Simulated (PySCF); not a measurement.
# RuN4H12 (+3): ligand-field states

What do calculations give for the ligand-field states of RuN4H12 (+3)?

Programs: PySCF 2.14.0, with routines of our own; each step states its level. All values are computed. Atoms count from 0.

## 1. The starting structure

17 atoms, charge 3, states of the metal's open shell are computed; geometry from: model geometry, bond lengths from ionic radii.

## 2. Ligand-field states: state-averaged CASSCF

Job settings and geometry (Å):

```
{"job": {"kind": "lf", "basis": {"metal": "x2c-TZVPall", "ligand": "x2c-SVPall"}, "nevpt": true}, "charge": 3, "metal": "Ru", "open_shell": "d5"}
Ru     0.000000     0.000000     0.000000
N      1.148927     1.148927     1.148927
H      0.989572     0.989572     2.143720
H      2.143720     0.989572     0.989573
H      0.989572     2.143720     0.989573
N     -1.148927    -1.148927     1.148927
H     -0.989572    -0.989572     2.143720
H     -2.143720    -0.989572     0.989573
H     -0.989572    -2.143720     0.989573
N     -1.148927     1.148927    -1.148927
H     -0.989572     0.989572    -2.143720
H     -2.143720     0.989572    -0.989573
H     -0.989572     2.143720    -0.989573
N      1.148927    -1.148927    -1.148927
H      0.989572    -0.989572    -2.143720
H      2.143720    -0.989572    -0.989573
H      0.989572    -2.143720    -0.989573
```

Method: state-averaged CASSCF of the metal d shell, SC-NEVPT2 on the averaged canonical orbitals, state-interaction spin-orbit coupling.

The run is started by

```
> OMP_NUM_THREADS=1 python lf_run.py task.json out
```

The driver reads the jobs from task.json and runs them one after another.

Log:

```text
basis functions 179, electrons 81, active (5e, 5o)
stage 1: DIIS on the effective Fock matrix, level shift 0.30
cycle   1  E = -4749.2031189756  dE = -4.749e+03  max|g| = 2.302e+00
cycle   2  E = -4751.0225453495  dE = -1.819e+00  max|g| = 9.764e-01
cycle   3  E = -4749.6330753900  dE =  1.389e+00  max|g| = 9.192e-01
cycle   4  E = -4751.1789627822  dE = -1.546e+00  max|g| = 3.176e-01
cycle   5  E = -4751.5058354775  dE = -3.269e-01  max|g| = 1.053e-01
cycle   6  E = -4751.5149243735  dE = -9.089e-03  max|g| = 6.644e-02
cycle   7  E = -4751.5200786625  dE = -5.154e-03  max|g| = 5.778e-02
cycle   8  E = -4751.5251213326  dE = -5.043e-03  max|g| = 2.474e-02
cycle   9  E = -4751.5268289865  dE = -1.708e-03  max|g| = 1.239e-02
cycle  10  E = -4751.5272752964  dE = -4.463e-04  max|g| = 4.610e-03
cycle  11  E = -4751.5273078829  dE = -3.259e-05  max|g| = 4.385e-03
cycle  12  E = -4751.5273442094  dE = -3.633e-05  max|g| = 2.991e-03
cycle  13  E = -4751.5273632277  dE = -1.902e-05  max|g| = 2.054e-03
cycle  14  E = -4751.5273699843  dE = -6.757e-06  max|g| = 1.317e-03
cycle  15  E = -4751.5273725688  dE = -2.585e-06  max|g| = 8.335e-04
cycle  16  E = -4751.5273735133  dE = -9.445e-07  max|g| = 5.172e-04
cycle  17  E = -4751.5273738580  dE = -3.447e-07  max|g| = 3.204e-04
cycle  18  E = -4751.5273739874  dE = -1.294e-07  max|g| = 1.961e-04
cycle  19  E = -4751.5273740339  dE = -4.644e-08  max|g| = 1.231e-04
cycle  20  E = -4751.5273740517  dE = -1.781e-08  max|g| = 7.630e-05
cycle  21  E = -4751.5273740584  dE = -6.690e-09  max|g| = 4.809e-05
cycle  22  E = -4751.5273740610  dE = -2.639e-09  max|g| = 2.967e-05
cycle  23  E = -4751.5273740620  dE = -1.001e-09  max|g| = 1.830e-05
cycle  24  E = -4751.5273740624  dE = -3.802e-10  max|g| = 1.131e-05
cycle  25  E = -4751.5273740625  dE = -1.419e-10  max|g| = 7.088e-06
converged average energy = -4751.5273740625

 mult deg   label        CASSCF/cm-1   NEVPT2/cm-1
   2   3   2T2                 0.0           0.0
   6   1   6A1             -5420.7        8253.4
   4   3   4T1              2543.9        8988.2
   4   3   4T2              6174.1       12137.9
   2   1   2A2              9385.8       14973.5
   2   2   2E              12645.4       17628.7
   2   3   2T1             12074.9       17663.8
   2   3   2T2             14737.6       19164.8
   2   1   2A1             19281.0       23344.0
   2   3   2T1             19884.2       23494.3
   4   3   4T2             14641.7       24229.8
   2   3   2T2             21043.1       25629.9
   4   1   4A1             14753.2       25902.7
   4   2   4E              16634.2       26660.7
   2   2   2E              24386.1       30080.2
   4   2   4E              21654.9       30665.1
   4   3   4T1             24620.5       32487.4
   2   3   2T2             25353.9       33160.4
   2   1   2A1             24913.3       34418.1
   2   2   2E              31116.2       36935.8
   2   3   2T2             29468.8       37257.6
   2   3   2T1             31227.5       38786.5
   2   3   2T1             32152.3       39988.5
   4   1   4A2             32431.0       40584.6
   2   1   2A2             35105.2       42038.6
   2   3   2T1             37041.0       43127.5
   2   2   2E              37868.0       43293.2
   2   1   2A1             38119.1       43788.3
   2   3   2T2             40217.2       46824.6
   4   3   4T1             37202.8       48751.3
   4   3   4T2             41661.7       52345.1
   2   2   2E              46531.9       53590.1
   2   1   2A2             43884.6       54203.1
   2   3   2T1             51544.6       56239.0
   2   3   2T1             45656.8       56368.0
   2   2   2E              51415.5       56489.7
   2   3   2T2             50855.4       57882.8
   2   3   2T2             56833.9       61937.9
   2   1   2A1             56302.7       63336.3
   2   3   2T2             55023.4       64066.8
   2   3   2T1             63182.9       66423.3
   2   2   2E              72046.7       74209.7
   2   3   2T2             75837.1       81898.2

spin-orbit levels / cm-1
      0.00  x4  2T2 0.98
    873.04  x2  2T2 0.96 4T1 0.03
   7872.49  x4  6A1 0.65 4T1 0.34
   7935.66  x2  6A1 0.68 4T1 0.30
   9457.07  x2  4T1 1.00
   9487.99  x4  4T1 0.99
  10570.54  x4  4T1 0.64 6A1 0.34
  10660.69  x2  4T1 0.66 6A1 0.32
  12559.32  x2  4T2 0.99
  12569.36  x4  4T2 0.99
  12728.60  x4  4T2 0.98
  12747.30  x2  4T2 0.97
  15487.25  x2  2A2 0.95
  17848.29  x2  2T1 0.99
  17967.86  x4  2E 0.58 2T1 0.38
  18334.73  x4  2T1 0.58 2E 0.39
  19564.62  x2  2T2 0.97
  19668.70  x4  2T2 0.96
  23235.49  x2  2T1 0.61 2A1 0.27 4T2 0.12
  23689.55  x4  2T1 0.73 4T2 0.21 2T2 0.03
```

Run time: 21 s. Hardware: 1 thread of Intel Xeon Platinum 8488C, shared host; peak memory 0.45 GiB.

Warnings kept with the result: strongly covalent, metal-shell active space is small for this complex.

In short:

```tsv
quantity	value
spin-orbit constant ζ	854 cm⁻¹
```

Powder susceptibility:

```tsv
T (K)	χT (cm³ K/mol)	μ(eff)
2	0.044	0.59
5	0.046	0.61
10	0.049	0.63
20	0.055	0.66
30	0.061	0.70
50	0.073	0.77
75	0.089	0.84
100	0.104	0.91
150	0.134	1.04
200	0.165	1.15
250	0.195	1.25
300	0.224	1.34
```

Orbitals, density, ELF and potential are computed afterwards from the orbital file.

The spin density lies nearest to Ru0 75 %.

## 3. Ligand-field states: state-averaged CASSCF (angle to the S4 axis at 45°)

Job settings and geometry (Å):

```
{"job": {"kind": "lf", "basis": {"metal": "x2c-TZVPall", "ligand": "x2c-SVPall"}, "nevpt": true, "reuse": true}, "charge": 3, "metal": "Ru", "open_shell": "d5"}
Ru     0.000000     0.000000     0.000000
N      0.995000     0.995000     1.407142
H      0.718990     0.718990     2.349500
H      2.002831     0.848684     1.349979
H      0.848684     2.002831     1.349979
N     -0.995000    -0.995000     1.407142
H     -0.718990    -0.718990     2.349500
H     -2.002831    -0.848684     1.349979
H     -0.848684    -2.002831     1.349979
N     -0.995000     0.995000    -1.407142
H     -0.718990     0.718990    -2.349500
H     -2.002831     0.848684    -1.349979
H     -0.848684     2.002831    -1.349979
N      0.995000    -0.995000    -1.407142
H      0.718990    -0.718990    -2.349500
H      2.002831    -0.848684    -1.349979
H      0.848684    -2.002831    -1.349979
```

Method: state-averaged CASSCF of the metal d shell, SC-NEVPT2 on the averaged canonical orbitals, state-interaction spin-orbit coupling.

Log:

```text
basis functions 179, electrons 81, active (5e, 5o)
start from the orbitals of the previous structure
stage 1: DIIS on the effective Fock matrix, level shift 0.30
cycle   1  E = -4745.0845325353  dE = -4.745e+03  max|g| = 4.303e+00
cycle   2  E = -4751.0079696227  dE = -5.923e+00  max|g| = 6.215e-01
cycle   3  E = -4751.4447634627  dE = -4.368e-01  max|g| = 1.653e-01
cycle   4  E = -4751.4934595418  dE = -4.870e-02  max|g| = 7.929e-02
cycle   5  E = -4751.5077725822  dE = -1.431e-02  max|g| = 3.085e-02
cycle   6  E = -4751.5101577431  dE = -2.385e-03  max|g| = 1.522e-02
cycle   7  E = -4751.5106537499  dE = -4.960e-04  max|g| = 6.336e-03
cycle   8  E = -4751.5107567543  dE = -1.030e-04  max|g| = 3.277e-03
cycle   9  E = -4751.5107790372  dE = -2.228e-05  max|g| = 1.508e-03
cycle  10  E = -4751.5107826815  dE = -3.644e-06  max|g| = 7.112e-04
cycle  11  E = -4751.5107834345  dE = -7.530e-07  max|g| = 3.064e-04
cycle  12  E = -4751.5107835784  dE = -1.439e-07  max|g| = 1.280e-04
cycle  13  E = -4751.5107836042  dE = -2.584e-08  max|g| = 7.683e-05
cycle  14  E = -4751.5107836120  dE = -7.818e-09  max|g| = 4.101e-05
cycle  15  E = -4751.5107836138  dE = -1.703e-09  max|g| = 2.540e-05
cycle  16  E = -4751.5107836143  dE = -5.975e-10  max|g| = 1.567e-05
cycle  17  E = -4751.5107836145  dE = -1.992e-10  max|g| = 1.002e-05
cycle  18  E = -4751.5107836146  dE = -6.912e-11  max|g| = 6.754e-06
converged average energy = -4751.5107836146

 mult deg   label        CASSCF/cm-1   NEVPT2/cm-1
   2   1   2B2                 0.0           0.0
   2   1   2B1              5091.7        9286.8
   4   2   4E               4956.0       12465.8
   2   2   2E              10109.6       13354.4
   4   2   4E               7993.8       15194.8
   2   1   2A1             12983.3       15667.7
   6   1   6A1               709.7       15968.1
   2   2   2E              14938.1       21400.2
   4   2   4E              13357.2       22317.3
   2   2   2E              17416.4       23349.8
   4   1   4A2             16796.4       26294.2
   2   2   2E              20177.4       26738.1
   2   2   2E              22628.1       29455.6
   2   2   2E              24878.6       30485.1
   4   1   4B2             18825.4       30586.3
   4   1   4B2             22392.4       31742.6
   2   1   2B1             24561.7       32939.5
   4   1   4A1             20975.7       33446.3
   4   1   4B1             21748.0       33519.4
   2   1   2A2             25991.2       34608.0
   4   1   4A1             23376.1       35132.0
   2   2   2E              28986.6       35203.3
   2   1   2B2             27504.7       35766.8
   4   1   4B1             26235.8       36676.6
   2   1   2A1             28864.1       36756.4
   2   2   2E              30422.7       36835.6
   4   1   4A2             29125.0       39366.6
   4   1   4A1             28971.7       39582.0
   2   1   2A2             32944.3       40733.2
   2   1   2B2             31170.9       41132.1
   2   1   2A1             30835.6       41564.7
   2   1   2B1             32761.2       41922.6
   2   1   2A1             32701.1       41952.9
   2   1   2B2             35255.9       43483.5
   2   1   2A2             35041.3       43657.8
   2   1   2A1             36429.1       44527.2
   2   1   2B2             37193.0       45619.7
   2   1   2B1             38572.8       46890.4
   4   1   4A2             36806.3       48432.8
   2   1   2A2             39246.1       48487.2
   4   1   4B1             38879.1       48651.4
   4   1   4B2             38131.7       49407.6
   2   1   2B1             42007.0       49428.9
   2   1   2A2             40866.1       49514.1
   2   1   2B1             39837.7       50520.3
   2   2   2E              43148.0       50690.9
   2   1   2A1             41382.8       51116.0
   2   1   2B2             42310.3       51561.7
   4   2   4E              39833.5       51590.2
   2   1   2A1             44669.2       51690.4
   2   1   2B1             47695.2       54699.5
   2   1   2A1             48885.7       55354.8
   2   1   2A2             44453.6       56349.5
   2   2   2E              49990.8       57864.7
   2   1   2B2             51378.1       58750.4
   4   2   4E              46366.3       59220.5
   2   1   2A1             55217.1       60392.5
   2   1   2A2             54377.8       60482.9
   2   1   2B2             52707.5       61211.8
   2   2   2E              51125.8       61347.9

spin-orbit levels / cm-1
      0.00  x2  2B2 0.97
   9409.12  x2  2B1 0.94
  11980.28  x2  4E 0.60 2E 0.35
  12050.59  x2  4E 0.76 2E 0.17 6A1 0.05
  12226.90  x2  4E 0.88 6A1 0.09
  12806.25  x2  4E 0.96
  13608.53  x2  2E 0.56 4E 0.36 4E 0.06
  13985.80  x2  2E 0.71 4E 0.15 4E 0.10
  15012.57  x2  4E 0.99
  15368.87  x2  4E 0.90 2E 0.07
  15660.90  x2  4E 0.82 2E 0.09 6A1 0.08
  15801.61  x2  4E 0.89 6A1 0.08
  15853.28  x2  2A1 0.95 6A1 0.03
  16342.74  x2  6A1 0.88 4E 0.05
  16477.00  x2  6A1 0.85 4E 0.07 4E 0.06
  16716.96  x2  6A1 0.83 4E 0.09 4E 0.08
  21381.51  x2  2E 0.97
  21668.77  x2  2E 0.94
  22229.97  x2  4E 0.98
  22330.05  x2  4E 0.94
  22635.62  x2  4E 0.97
  23168.85  x2  4E 0.98
  23482.02  x2  2E 0.96
  23590.67  x2  2E 0.97
  26528.17  x2  4A2 0.49 2E 0.47
  26593.90  x2  4A2 0.90 2E 0.07
  26809.28  x2  4A2 0.49 2E 0.48
  27415.38  x2  2E 0.89 4A2 0.07
  29522.94  x2  2E 0.92
  29873.06  x2  2E 0.85 2E 0.11
```

It took 15 s on 1 thread of Intel Xeon Platinum 8488C, shared host; peak memory 0.48 GiB.

Warnings kept with the result: strongly covalent, metal-shell active space is small for this complex.

From this job:

```tsv
quantity	value
spin-orbit constant ζ	860 cm⁻¹
```

Powder susceptibility:

```tsv
T (K)	χT (cm³ K/mol)	μ(eff)
2	0.452	1.90
20	0.454	1.91
100	0.464	1.93
300	0.488	1.98
```

## 4. Ligand-field states: state-averaged CASSCF (angle to the S4 axis at 50°)

Job settings and geometry (Å):

```
{"job": {"kind": "lf", "basis": {"metal": "x2c-TZVPall", "ligand": "x2c-SVPall"}, "nevpt": true, "reuse": true}, "charge": 3, "metal": "Ru", "open_shell": "d5"}
Ru     0.000000     0.000000     0.000000
N      1.077934     1.077934     1.279147
H      0.861050     0.861050     2.251939
H      2.080603     0.926456     1.169107
H      0.926456     2.080603     1.169107
N     -1.077934    -1.077934     1.279147
H     -0.861050    -0.861050     2.251939
H     -2.080603    -0.926456     1.169107
H     -0.926456    -2.080603     1.169107
N     -1.077934     1.077934    -1.279147
H     -0.861050     0.861050    -2.251939
H     -2.080603     0.926456    -1.169107
H     -0.926456     2.080603    -1.169107
N      1.077934    -1.077934    -1.279147
H      0.861050    -0.861050    -2.251939
H      2.080603    -0.926456    -1.169107
H      0.926456    -2.080603    -1.169107
```

Method: state-averaged CASSCF of the metal d shell, SC-NEVPT2 on the averaged canonical orbitals, state-interaction spin-orbit coupling.

Log:

```text
basis functions 179, electrons 81, active (5e, 5o)
start from the orbitals of the previous structure
stage 1: DIIS on the effective Fock matrix, level shift 0.30
cycle   1  E = -4749.2618789654  dE = -4.749e+03  max|g| = 2.365e+00
cycle   2  E = -4751.3490782618  dE = -2.087e+00  max|g| = 3.688e-01
cycle   3  E = -4751.5020706648  dE = -1.530e-01  max|g| = 1.408e-01
cycle   4  E = -4751.5198413038  dE = -1.777e-02  max|g| = 5.529e-02
cycle   5  E = -4751.5233447549  dE = -3.503e-03  max|g| = 2.571e-02
cycle   6  E = -4751.5239411970  dE = -5.964e-04  max|g| = 1.061e-02
cycle   7  E = -4751.5240529094  dE = -1.117e-04  max|g| = 3.678e-03
cycle   8  E = -4751.5240733215  dE = -2.041e-05  max|g| = 1.389e-03
cycle   9  E = -4751.5240772121  dE = -3.891e-06  max|g| = 6.180e-04
cycle  10  E = -4751.5240778985  dE = -6.864e-07  max|g| = 2.766e-04
cycle  11  E = -4751.5240780187  dE = -1.202e-07  max|g| = 1.190e-04
cycle  12  E = -4751.5240780377  dE = -1.899e-08  max|g| = 5.010e-05
cycle  13  E = -4751.5240780416  dE = -3.943e-09  max|g| = 2.326e-05
cycle  14  E = -4751.5240780424  dE = -7.140e-10  max|g| = 1.005e-05
cycle  15  E = -4751.5240780425  dE = -1.546e-10  max|g| = 4.579e-06
converged average energy = -4751.5240780425

 mult deg   label        CASSCF/cm-1   NEVPT2/cm-1
   2   1   2B2                 0.0           0.0
   2   2   2E               5418.6        6979.4
   4   2   4E               3991.6       11054.2
   6   1   6A1             -1944.2       12588.9
   2   1   2B1              8053.7       13067.5
   4   2   4E               7403.0       13898.0
   4   1   4A2             10258.6       18204.3
   2   1   2A1             15357.2       19830.8
   2   2   2E              13689.1       19851.9
   2   2   2E              16344.9       21466.9
   4   1   4B2             13919.4       22424.2
   4   2   4E              15177.5       24764.2
   2   1   2B1             18326.2       25062.5
   2   2   2E              20779.7       25757.5
   2   1   2A2             19614.6       26699.2
   2   2   2E              22646.4       27590.6
   4   1   4B2             18203.3       27892.4
   2   1   2B2             21873.6       28031.6
   2   1   2A1             23237.3       28782.3
   4   1   4A1             18262.1       30205.1
   4   1   4B1             19701.0       30634.9
   4   1   4A1             20445.1       31356.4
   2   1   2A2             27188.5       32573.9
   2   2   2E              25647.5       33275.1
   4   1   4B1             24460.5       34297.1
   4   1   4A1             25729.4       35607.5
   2   1   2B2             27360.4       35920.7
   4   1   4A2             27354.1       36359.7
   2   1   2B2             30215.8       36839.2
   2   1   2B1             29072.4       36854.6
   2   1   2A1             29045.1       37221.5
   2   1   2A1             27942.3       37253.7
   2   2   2E              29989.3       37301.6
   2   2   2E              32130.0       39386.5
   2   1   2A1             34058.7       40986.9
   4   2   4E              31724.7       41309.6
   2   1   2B2             33522.0       41836.7
   2   1   2A2             33546.8       42020.1
   2   1   2B1             35615.3       42398.8
   2   1   2A2             35983.6       44609.1
   4   1   4B1             35955.9       44981.3
   2   1   2B1             38345.6       46456.0
   2   1   2A2             39752.6       47093.5
   2   1   2B1             40874.0       47979.1
   2   1   2A1             40442.0       48000.1
   2   2   2E              38789.5       48009.8
   2   1   2A1             41718.9       48222.6
   4   1   4A2             37132.7       48977.5
   2   1   2B2             41805.7       49963.1
   4   1   4B2             40043.9       51331.7
   2   2   2E              43482.0       51505.4
   2   1   2B1             45808.4       54106.5
   4   2   4E              42352.2       54832.1
   2   1   2A1             47899.8       55303.2
   2   2   2E              47358.6       55555.0
   2   1   2A2             45300.1       56947.9
   2   2   2E              49610.4       57650.2
   2   1   2A1             53659.7       58521.0
   2   1   2B2             51398.6       58653.3
   2   1   2B1             52143.4       58929.4

spin-orbit levels / cm-1
      0.00  x2  2B2 0.97
   6590.74  x2  2E 0.95 4E 0.04
   7210.14  x2  2E 0.93 4E 0.05
  10563.16  x2  4E 0.74 6A1 0.24
  10956.47  x2  4E 0.73 6A1 0.21 2E 0.04
  11046.37  x2  4E 0.80 6A1 0.18
  11356.00  x2  4E 0.97
  13034.91  x2  6A1 0.78 4E 0.18 4A2 0.03
  13090.33  x2  2B1 0.67 6A1 0.22 4E 0.08
  13251.20  x2  6A1 0.58 4E 0.19 2B1 0.14
  13569.52  x2  6A1 0.69 4E 0.22 4E 0.07
  13923.46  x2  4E 0.99
  14066.22  x2  4E 0.98
  14247.35  x2  4E 0.95
  14529.29  x2  4E 0.81 2B1 0.12
  18633.90  x2  4A2 0.96
  18643.48  x2  4A2 0.94
  19846.34  x2  2E 0.88 2A1 0.10
  20008.31  x2  2A1 0.85 2E 0.09
  20120.66  x2  2E 0.97
  21578.34  x2  2E 0.92 4B2 0.05
  21581.57  x2  2E 0.87 4B2 0.10
  22603.39  x2  4B2 0.91 2E 0.04 2B1 0.03
  22742.24  x2  4B2 0.88 2E 0.10
  24599.99  x2  4E 0.85 2E 0.10 2E 0.04
  24711.31  x2  4E 0.94 2B1 0.03
  24804.78  x2  4E 0.73 2E 0.22
  25223.96  x2  2B1 0.84 4B2 0.07 4E 0.04
  25541.92  x2  4E 0.96
  25827.13  x2  2E 0.64 4E 0.21 4B2 0.05
```

Wall time 15 s (1 thread of Intel Xeon Platinum 8488C, shared host); peak memory 0.46 GiB.

Warnings kept with the result: strongly covalent, metal-shell active space is small for this complex.

From this job:

```tsv
quantity	value
spin-orbit constant ζ	856 cm⁻¹
```

Powder susceptibility:

```tsv
T (K)	χT (cm³ K/mol)	μ(eff)
2	0.409	1.81
20	0.411	1.81
100	0.421	1.83
300	0.445	1.89
```

(Continued in part 2 of 3.)
